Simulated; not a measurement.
# Ge62Bi: the cost of one run

Method: density functional theory, PAW datasets, plane waves.

### Step 1. The starting cell

63 atoms (62 Ge, 1 Bi); a = 11.351 Å, b = 11.351 Å, c = 11.351 Å, α = 90.00°, β = 90.00°, γ = 90.00°. All atoms were shaken off their sites by about 0.02 Å along each axis. Defect site 1: (0.500, 0.500, 0.500). Defect site 2: (0.125, 0.625, 0.625).

Steps to follow: (2) PBEsol relaxation at the single k point (¼, ¼, ¼), on 1 × NVIDIA H100 80GB HBM3 with 4 threads of AMD EPYC 7R13; (3) HSE06 single point at the single k point (¼, ¼, ¼), on 1 × NVIDIA H100 80GB HBM3 with 4 threads of AMD EPYC 7R13; (4) r²SCAN single point at the single k point (¼, ¼, ¼), on 1 × NVIDIA H100 80GB HBM3 with 4 threads of AMD EPYC 7R13.

### Step 2. PBEsol relaxation in the fixed cell

in.yaml reads:

```yaml
crystal:
  lattice:
    - [11.351184, 0.000000, 0.000000]
    - [0.000000, 11.351184, 0.000000]
    - [0.000000, 0.000000, 11.351184]
  atoms:
    - { symbol: Ge, position: [0.999466, 0.001429, 0.998966] }
    - { symbol: Ge, position: [0.999840, 0.001856, 0.500337] }
    - { symbol: Ge, position: [0.998051, 0.499169, 0.999353] }
    - { symbol: Ge, position: [0.002615, 0.502163, 0.503361] }
    - { symbol: Ge, position: [0.499389, 0.002803, 0.999061] }
    - { symbol: Ge, position: [0.503270, 0.997950, 0.498649] }
    - { symbol: Ge, position: [0.501695, 0.499420, 0.999037] }
    - { symbol: Ge, position: [0.124830, 0.125342, 0.122713] }
    - { symbol: Ge, position: [0.125386, 0.127033, 0.621831] }
    - { symbol: Ge, position: [0.124963, 0.627440, 0.126181] }
    - { symbol: Ge, position: [0.625773, 0.123787, 0.127524] }
    - { symbol: Ge, position: [0.624694, 0.125106, 0.625419] }
    - { symbol: Ge, position: [0.623851, 0.625536, 0.128064] }
    - { symbol: Ge, position: [0.624458, 0.628389, 0.623489] }
    - { symbol: Ge, position: [0.248807, 0.251311, 0.001833] }
    - { symbol: Ge, position: [0.248554, 0.247998, 0.500495] }
    - { symbol: Ge, position: [0.248384, 0.749727, 0.996562] }
    - { symbol: Ge, position: [0.252108, 0.751008, 0.499776] }
    - { symbol: Ge, position: [0.750745, 0.251367, 0.000593] }
    - { symbol: Ge, position: [0.751886, 0.251998, 0.501958] }
    - { symbol: Ge, position: [0.751964, 0.751572, 0.001263] }
    - { symbol: Ge, position: [0.748586, 0.752677, 0.497138] }
    - { symbol: Ge, position: [0.377636, 0.371503, 0.121382] }
    - { symbol: Ge, position: [0.376323, 0.375918, 0.625302] }
    - { symbol: Ge, position: [0.375081, 0.874507, 0.125889] }
    - { symbol: Ge, position: [0.375341, 0.874986, 0.625723] }
    - { symbol: Ge, position: [0.876337, 0.373381, 0.126196] }
    - { symbol: Ge, position: [0.876537, 0.375194, 0.624354] }
    - { symbol: Ge, position: [0.876970, 0.875279, 0.127773] }
    - { symbol: Ge, position: [0.873753, 0.879096, 0.624995] }
    - { symbol: Ge, position: [0.248962, 0.999425, 0.247629] }
    - { symbol: Ge, position: [0.249684, 0.998193, 0.749641] }
    - { symbol: Ge, position: [0.250136, 0.503558, 0.250401] }
    - { symbol: Ge, position: [0.252179, 0.501709, 0.746017] }
    - { symbol: Ge, position: [0.753046, 0.997760, 0.249032] }
    - { symbol: Ge, position: [0.745601, 0.001963, 0.749286] }
    - { symbol: Ge, position: [0.748612, 0.499210, 0.248703] }
    - { symbol: Ge, position: [0.750641, 0.499788, 0.749889] }
    - { symbol: Ge, position: [0.375862, 0.126469, 0.370571] }
    - { symbol: Ge, position: [0.374274, 0.123750, 0.872592] }
    - { symbol: Ge, position: [0.373874, 0.627162, 0.373184] }
    - { symbol: Ge, position: [0.375965, 0.627821, 0.875667] }
    - { symbol: Ge, position: [0.871911, 0.125005, 0.375599] }
    - { symbol: Ge, position: [0.875611, 0.122623, 0.876125] }
    - { symbol: Ge, position: [0.872994, 0.625841, 0.375663] }
    - { symbol: Ge, position: [0.874599, 0.624218, 0.875655] }
    - { symbol: Ge, position: [0.002948, 0.251109, 0.249681] }
    - { symbol: Ge, position: [0.999510, 0.249094, 0.749878] }
    - { symbol: Ge, position: [0.001833, 0.752175, 0.247872] }
    - { symbol: Ge, position: [0.002370, 0.750025, 0.749073] }
    - { symbol: Ge, position: [0.501322, 0.247885, 0.251567] }
    - { symbol: Ge, position: [0.500873, 0.248388, 0.747143] }
    - { symbol: Ge, position: [0.499425, 0.748234, 0.249710] }
    - { symbol: Ge, position: [0.499794, 0.747781, 0.749768] }
    - { symbol: Ge, position: [0.128808, 0.372295, 0.373944] }
    - { symbol: Ge, position: [0.123740, 0.376249, 0.873974] }
    - { symbol: Ge, position: [0.124391, 0.876470, 0.374103] }
    - { symbol: Ge, position: [0.126608, 0.874141, 0.873991] }
    - { symbol: Ge, position: [0.625430, 0.374823, 0.376167] }
    - { symbol: Ge, position: [0.625210, 0.377605, 0.875177] }
    - { symbol: Ge, position: [0.623297, 0.876649, 0.376018] }
    - { symbol: Ge, position: [0.622547, 0.875822, 0.874968] }
    - { symbol: Bi, position: [0.499069, 0.501634, 0.498339] }
  symmetry: { detect: false }
kpoints:
  mp_grid: { grid: [1, 1, 1], shift: [0.25, 0.25, 0.25] }
hamiltonian:
  xc: pbesol
total_charge: 1
scf:
  occupations: { method: fermi_dirac, width: 0.01 }
relax:
  f_tol: 0.03
  max_steps: 80
  escape_saddle: false
  adjacent_minimum: "off"
output:
  forces: true
  eigenvalues: true
  populations: true
  charged_corrections: { epsilon: 16 }
```

Started as:

```sh
> dft run in.yaml --threads 4 --pin off --max-ram 42750MiB --runs-dir r --events-out ev --progress --plain --backend cuda --devices 0, --max-vram 37GiB
```

What time and memory should one allow on 1 × NVIDIA H100 80GB HBM3 with 4 threads of AMD EPYC 7R13, shared host?

About 11 s, with a peak of 1.6 GiB on the host.
